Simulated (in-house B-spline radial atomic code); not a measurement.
# Rg⁴⁺: excited configurations in jj coupling

Aim: the energies of several excited configurations of Rg⁴⁺ above a reference configuration, each from its own self-consistent run.

Method: Dirac-Hartree-Fock, average of configuration, Fermi nucleus, basis-set limit. Code: in-house B-spline radial atomic code version 1.

**1. The atom as given**

```
element       : roentgenium (Z = 111)
charge        : +4
electrons     : 107
configuration : 1s2 2s2 2p6 3s2 3p6 3d10 4s2 4p6 4d10 4f14 5s2 5p6 5d10 5f14 6s2 6p6 6d-4 6d+1 7s2
Hamiltonian   : Dirac-Coulomb
nucleus       : Fermi, rms radius 6.052 fm
```

In configurations, a minus sign after the shell means j = l − 1/2 and a plus sign j = l + 1/2; the count of electrons follows.

The configuration is taken from the isoelectronic series, and need not be the lowest at this charge.

Settings of the run:

```ini
Z = 111
electrons = 107.0
configuration = 1s2 2s2 2p6 3s2 3p6 3d10 4s2 4p6 4d10 4f14 5s2 5p6 5d10 5f14 6s2 6p6 6d-4 6d+1 7s2
hamiltonian = dirac
method = hf
spin_polarised = False
nucleus = fermi
rms_radius = 6.0522139476378785
mass_number = 282
atomic_mass = 282.169343
speed_of_light = 137.035999084
```

This reference run was done before. Its total energy is -46166.939433 hartree, and its levels are (the highest eight at most):

```tsv
orbital	occupation	energy (eV)	<r> (bohr)
6s1/2	2	-196.68	0.9566
6p1/2	2	-156.34	1.026
5f5/2	6	-133.66	0.7208
5f7/2	8	-127.10	0.7336
6p3/2	4	-109.04	1.234
6d3/2	4	-61.854	1.521
6d5/2	1	-57.651	1.606
7s1/2	2	-52.049	2.127
```

**2. Run with 1s2 2s2 2p6 3s2 3p6 3d10 4s2 4p6 4d10 4f14 5s2 5p6 5d10 5f14 5g-1 6s2 6p6 6d-4 7s2**

Settings of the run:

```ini
Z = 111
electrons = 107.0
configuration = 1s2 2s2 2p6 3s2 3p6 3d10 4s2 4p6 4d10 4f14 5s2 5p6 5d10 5f14 5g-1 6s2 6p6 6d-4 7s2
hamiltonian = dirac
method = hf
spin_polarised = False
nucleus = fermi
rms_radius = 6.0522139476378785
mass_number = 282
atomic_mass = 282.169343
speed_of_light = 137.035999084
```

From the run's result record (rounded, not every field):

```text
{
  "status": "converged",
  "scf [iteration, energy, orbital gradient]": [
    [1, -46154.4066264, 3.84],
    [2, -46164.7660637, 0.3],
    [3, -46165.2841257, 0.121],
    [4, -46165.3464403, 0.0497],
    [5, -46165.3570554, 0.0105],
    [6, -46165.3576859, 0.000728],
    [7, -46165.3576932, 0.00011],
    [8, -46165.3576935, 6.05e-05],
    [9, -46165.3576936, 3.66e-06],
    [10, -46165.3576936, 3.34e-07]
  ],
  "energy [hartree]": {"total": -46165.3576936, "kinetic": 65143.1732068, "nuclear": -126945.644831, "coulomb": 16298.293816, "exact_exchange": -661.17988573},
  "breit [hartree]": {"gaunt": 85.58352, "retardation": -8.68425, "frequency_dependence": -2.450553},
  "qed [hartree]": {"uehling": -28.96638, "wichmann_kroll": 1.821062},
  "recoil [hartree]": 0.04386137,
  "orbitals [hartree, bohr; first row names the columns]": [
    ["name", "occ", "eps", "<r>"],
    ["1s1/2", 2.0, -6902.6583, 0.0099944],
    ["2s1/2", 2.0, -1406.2385, 0.040983],
    ["2p1/2", 2.0, -1367.1918, 0.031927],
    ["2p3/2", 4.0, -988.47107, 0.045101],
    ["3s1/2", 2.0, -381.17023, 0.10847],
    ["3p1/2", 2.0, -362.53917, 0.10045],
    ["3p3/2", 4.0, -270.55196, 0.12384],
    ["3d3/2", 4.0, -241.87218, 0.10574],
    ["3d5/2", 6.0, -226.04428, 0.11215],
    ["4s1/2", 2.0, -111.74734, 0.23299],
    ["4p1/2", 2.0, -102.68733, 0.22869],
    ["4p3/2", 4.0, -76.344399, 0.2707],
    ["4d3/2", 4.0, -62.298513, 0.26239],
    ["4d5/2", 6.0, -57.963892, 0.27383],
    ["4f5/2", 6.0, -39.54419, 0.25335],
    ["4f7/2", 8.0, -38.289879, 0.25864],
    ["5s1/2", 2.0, -31.010839, 0.46496],
    ["5p1/2", 2.0, -26.942739, 0.4735],
    ["5p3/2", 4.0, -19.521444, 0.55588],
    ["5d3/2", 4.0, -13.532888, 0.58976],
    ["5d5/2", 6.0, -12.421139, 0.61602],
    ["5f5/2", 6.0, -5.2654385, 0.71983],
    ["5f7/2", 8.0, -5.0194868, 0.73164],
    ["5g7/2", 1.0, -0.50769557, 5.2817],
    ["6s1/2", 2.0, -7.56977, 0.95364],
    ["6p1/2", 2.0, -6.0900023, 1.0226],
    ["6p3/2", 4.0, -4.3029717, 1.223],
    ["6d3/2", 4.0, -2.5719763, 1.4876],
    ["7s1/2", 2.0, -2.1329514, 2.0606]
  ],
  "sum_r [bohr^k]": {"-1": 1144.464, "1": 55.16879, "2": 78.96284},
  "energy_minus_base [hartree]": 1.58173982
}
```

Wall time 1.3 s (1 thread, shared host).

energy_minus_base is the energy less that of the reference run.

**3. Configuration 1s2 2s2 2p6 3s2 3p6 3d10 4s2 4p6 4d10 4f14 5s2 5p6 5d-3 5d+6 5f14 6s2 6p6 6d+5 7s2 9g+1**

Settings of the run:

```ini
Z = 111
electrons = 107.0
configuration = 1s2 2s2 2p6 3s2 3p6 3d10 4s2 4p6 4d10 4f14 5s2 5p6 5d-3 5d+6 5f14 6s2 6p6 6d+5 7s2 9g+1
hamiltonian = dirac
method = hf
spin_polarised = False
nucleus = fermi
rms_radius = 6.0522139476378785
mass_number = 282
atomic_mass = 282.169343
speed_of_light = 137.035999084
```

Results of the run:

```text
{
  "status": "converged",
  "scf [iteration, energy, orbital gradient]": [
    [1, -46140.913492, 3.83],
    [2, -46152.8432935, 0.285],
    [3, -46153.5626437, 0.124],
    [4, -46153.6488058, 0.051],
    [5, -46153.6618709, 0.0114],
    [6, -46153.6627185, 0.000958],
    [7, -46153.662729, 0.000465],
    [8, -46153.6627327, 5.76e-05],
    [9, -46153.6627327, 2.92e-06],
    [10, -46153.6627327, 2.99e-07]
  ],
  "energy [hartree]": {"total": -46153.6627327, "kinetic": 65130.319687, "nuclear": -126852.254838, "coulomb": 16226.8091611, "exact_exchange": -658.536743174},
  "breit [hartree]": {"gaunt": 85.55303, "retardation": -8.68181, "frequency_dependence": -2.451767},
  "qed [hartree]": {"uehling": -28.96864, "wichmann_kroll": 1.821203},
  "recoil [hartree]": 0.04388442,
  "orbitals [hartree, bohr; first row names the columns]": [
    ["name", "occ", "eps", "<r>"],
    ["1s1/2", 2.0, -6903.5208, 0.0099944],
    ["2s1/2", 2.0, -1407.0913, 0.040982],
    ["2p1/2", 2.0, -1368.0312, 0.031926],
    ["2p3/2", 4.0, -989.33285, 0.0451],
    ["3s1/2", 2.0, -381.96278, 0.10847],
    ["3p1/2", 2.0, -363.32935, 0.10044],
    ["3p3/2", 4.0, -271.34131, 0.12384],
    ["3d3/2", 4.0, -242.63984, 0.10575],
    ["3d5/2", 6.0, -226.84891, 0.11213],
    ["4s1/2", 2.0, -112.5012, 0.23296],
    ["4p1/2", 2.0, -103.41501, 0.2287],
    ["4p3/2", 4.0, -77.09607, 0.27062],
    ["4d3/2", 4.0, -62.998581, 0.26268],
    ["4d5/2", 6.0, -58.726665, 0.27368],
    ["4f5/2", 6.0, -40.278629, 0.25318],
    ["4f7/2", 8.0, -39.0458, 0.2585],
    ["5s1/2", 2.0, -31.661925, 0.46405],
    ["5p1/2", 2.0, -27.47113, 0.47238],
    ["5p3/2", 4.0, -20.152389, 0.55377],
    ["5d3/2", 3.0, -14.100503, 0.58749],
    ["5d5/2", 6.0, -13.054926, 0.61178],
    ["5f5/2", 6.0, -5.7202146, 0.70599],
    ["5f7/2", 8.0, -5.5932345, 0.72256],
    ["6s1/2", 2.0, -7.9982666, 0.94371],
    ["6p1/2", 2.0, -6.3312943, 0.99841],
    ["6p3/2", 4.0, -4.7612453, 1.2079],
    ["6d5/2", 5.0, -2.6874983, 1.5184],
    ["7s1/2", 2.0, -2.3434642, 2.0155],
    ["9g9/2", 1.0, -0.15820776, 21.543]
  ],
  "sum_r [bohr^k]": {"-1": 1143.623, "1": 72.05996, "2": 576.6214},
  "energy_minus_base [hartree]": 13.2767007
}
```

It took 2.5 s on 1 thread, shared host.

**4. 1s2 2s2 2p6 3s2 3p6 3d10 4s2 4p6 4d10 4f14 5s2 5p6 5d-4 5d+5 5f14 6s2 6p6 6d-1 6d+4 7s2 9p-1**

Settings of the run:

```ini
Z = 111
electrons = 107.0
configuration = 1s2 2s2 2p6 3s2 3p6 3d10 4s2 4p6 4d10 4f14 5s2 5p6 5d-4 5d+5 5f14 6s2 6p6 6d-1 6d+4 7s2 9p-1
hamiltonian = dirac
method = hf
spin_polarised = False
nucleus = fermi
rms_radius = 6.0522139476378785
mass_number = 282
atomic_mass = 282.169343
speed_of_light = 137.035999084
```

Results of the run:

```text
{
  "status": "converged",
  "scf [iteration, energy, orbital gradient]": [
    [1, -46142.5577275, 3.84],
    [2, -46154.3011172, 0.298],
    [3, -46155.079619, 0.13],
    [4, -46155.1680622, 0.0534],
    [5, -46155.1811673, 0.0116],
    [6, -46155.1821335, 0.00104],
    [7, -46155.1821464, 0.000517],
    [8, -46155.1821514, 5.28e-05],
    [9, -46155.1821514, 2.64e-06],
    [10, -46155.1821514, 3.2e-07]
  ],
  "energy [hartree]": {"total": -46155.1821514, "kinetic": 65134.3764061, "nuclear": -126873.019634, "coulomb": 16241.5749037, "exact_exchange": -658.113826827},
  "breit [hartree]": {"gaunt": 85.56901, "retardation": -8.681904, "frequency_dependence": -2.450768},
  "qed [hartree]": {"uehling": -28.9684, "wichmann_kroll": 1.821189},
  "recoil [hartree]": 0.0438789,
  "orbitals [hartree, bohr; first row names the columns]": [
    ["name", "occ", "eps", "<r>"],
    ["1s1/2", 2.0, -6903.3319, 0.0099944],
    ["2s1/2", 2.0, -1406.9139, 0.040982],
    ["2p1/2", 2.0, -1367.8681, 0.031927],
    ["2p3/2", 4.0, -989.14386, 0.0451],
    ["3s1/2", 2.0, -381.80302, 0.10847],
    ["3p1/2", 2.0, -363.17611, 0.10044],
    ["3p3/2", 4.0, -271.17911, 0.12384],
    ["3d3/2", 4.0, -242.5047, 0.10574],
    ["3d5/2", 6.0, -226.67495, 0.11214],
    ["4s1/2", 2.0, -112.34694, 0.23296],
    ["4p1/2", 2.0, -103.28577, 0.22867],
    ["4p3/2", 4.0, -76.937157, 0.27065],
    ["4d3/2", 4.0, -62.886055, 0.26237],
    ["4d5/2", 6.0, -58.550298, 0.27402],
    ["4f5/2", 6.0, -40.141225, 0.25323],
    ["4f7/2", 8.0, -38.884283, 0.25851],
    ["5s1/2", 2.0, -31.526295, 0.46412],
    ["5p1/2", 2.0, -27.458672, 0.4728],
    ["5p3/2", 4.0, -19.953265, 0.55395],
    ["5d3/2", 4.0, -13.994841, 0.5878],
    ["5d5/2", 5.0, -12.907602, 0.61003],
    ["5f5/2", 6.0, -5.6788051, 0.70541],
    ["5f7/2", 8.0, -5.4040568, 0.72458],
    ["6s1/2", 2.0, -7.8804338, 0.94448],
    ["6p1/2", 2.0, -6.269801, 1.0006],
    ["6p3/2", 4.0, -4.6213978, 1.2089],
    ["6d3/2", 1.0, -2.7174343, 1.4498],
    ["6d5/2", 4.0, -2.5706891, 1.527],
    ["7s1/2", 2.0, -2.2426219, 2.02],
    ["9p1/2", 1.0, -0.51579595, 7.1989]
  ],
  "sum_r [bohr^k]": {"-1": 1143.81, "1": 57.68424, "2": 107.1818},
  "energy_minus_base [hartree]": 11.757282
}
```

Wall time 1.3 s (1 thread, shared host).

(Continued in part 2 of 2.)
